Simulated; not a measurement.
# AlGaH (doublet): wave-function methods side by side, cc-pVDZ

An exercise on one series of results from a longer session: the logs are not shown, and one member is left open.

Program: an electronic-structure code, Gaussian basis. Level of theory: cc-pVDZ, core rule «outside noble gas», up to 19 orbitals frozen. These are calculated values, not measurements.

Plan: UHF; CCSD(T) on ROHF; CCSD(T) on UHF; BCCD(T) on ROHF; CISD as a restricted active space (open shells left free, so some higher excitations enter); CCSDT(Q) on ROHF; CCSDT(Q) on UHF; CASSCF and MRCISD+Q, 7 electrons in 9 orbitals; CASSCF and NEVPT2, 7 electrons in 9 orbitals.

27 further runs of the same task are left out: 3 for a known fault of the program, 11 that didn't finish, 13 set aside as unsound or not needed. Runs told in other sessions of the task aren't counted.

## What is computed

The geometry is a PBE0/def2-TZVP stationary point (not a proven minimum) of the parent state, kept for this charge and spin. No spin-orbit coupling is included. The filled d shell of Ga may be among the frozen orbitals whatever the setting's name suggests.

3 atoms, charge 0, spin multiplicity 2.

Atoms are counted from 1 here; the program's logs count them from 0.

Bond lengths: Al1–Ga2 2.308 Å, Ga2–H3 1.559 Å. Angles: Al1–Ga2–H3 180.0°.

The first run:

The input, in.yaml:

```yaml
crystal:
  periodic: [false, false, false]
  atoms:
    - {symbol: Al, position_ang: [0.000000, 0.000000, 2.058500]}
    - {symbol: Ga, position_ang: [0.000000, 0.000000, -0.249900]}
    - {symbol: H, position_ang: [0.000000, 0.000000, -1.808600]}
basis:
  gaussian: {orbitals: cc-pVDZ}
magnetization: {spin_polarized: true, initial_magnetization: 1}
hamiltonian: {xc: hf}
output: {orbitals: {seedname: orbitals}}
```

Started as:

```bash
$ dft run in.yaml --threads 1 --pin off --events-out ev --progress --plain --max-ram 2393MiB
```

Steps of the session up to this table: UHF; CCSD(T) on ROHF; CCSD(T) on UHF; BCCD(T) on ROHF; CISD as a restricted active space (open shells left free, so some higher excitations enter); CCSDT(Q) on ROHF; CCSDT(Q) on UHF; CASSCF and MRCISD+Q, 7 electrons in 9 orbitals; CASSCF and NEVPT2, 7 electrons in 9 orbitals.

One table of the session follows, with a row left open; its other results are not shown here.

It belongs to the step «Misses and costs». 

```
          method  from UCCSDT(Q) (meV)
            ROHF               +3543.7
             UHF               +3316.8
            RMP2                +998.1
            UMP2               +1121.6
           RCCSD                +140.1
           UCCSD                +158.3
        RCCSD(T)                 +37.1
        UCCSD(T)                 +50.8
         BCCD(T)                 +36.7
          RCCSDT                     ?
          UCCSDT                  +6.9
       RCCSDT(Q)                  -0.4
       UCCSDT(Q)                     0
  CASSCF valence               +1763.4
  NEVPT2 valence                +521.8
  MRCISD valence                 +85.8
MRCISD+Q valence                  -2.9
```

Estimate the missing values for RCCSDT.

**Answer.** from UCCSDT(Q) (meV): +5.0. In the column «from UCCSDT(Q) (meV)» it lies between UCCSDT(Q) (0) and UCCSDT (+6.9).

Not comparable, so not listed: CISD as a restricted active space (open shells left free, so some higher excitations enter) (they don't share determinant, frozen orbitals or solution with the rows shown, or repeat one).

Caveats from the session: The determinant of HF (⟨S²⟩ 1.36) is far from a pure spin state, so its energy mixes those of several spin states; that is harmless only where they are near-degenerate. The determinant of CCSD(T) (⟨S²⟩ 1.36) is far from a pure spin state, so its energy mixes those of several spin states; high orders of coupled cluster remove much of that, low ones don't. The determinant of CCSDT(Q) (⟨S²⟩ 1.36) is far from a pure spin state, so its energy mixes those of several spin states; high orders of coupled cluster remove much of that, low ones don't. Restricted and unrestricted rows rest on different reference determinants; a gap between their highest levels can come from leftover correlation error, from unlike frozen cores or from another state. Warnings in the runs' records: large orbital response.

Run times: 9 timed runs behind this (inputs of 3 atoms) took 2 to 31 s of wall time each (median 9 s), on one thread of Arm Neoverse V1. For example: BCCD(T)/cc-pVDZ, 9 s; CCSD(T)/cc-pVDZ (2 runs), 10 to 19 s each; CCSDT(Q)/cc-pVDZ (2 runs), 16 to 31 s each. This isn't a like-for-like benchmark. The hosts were shared with other jobs. The program was a development build.
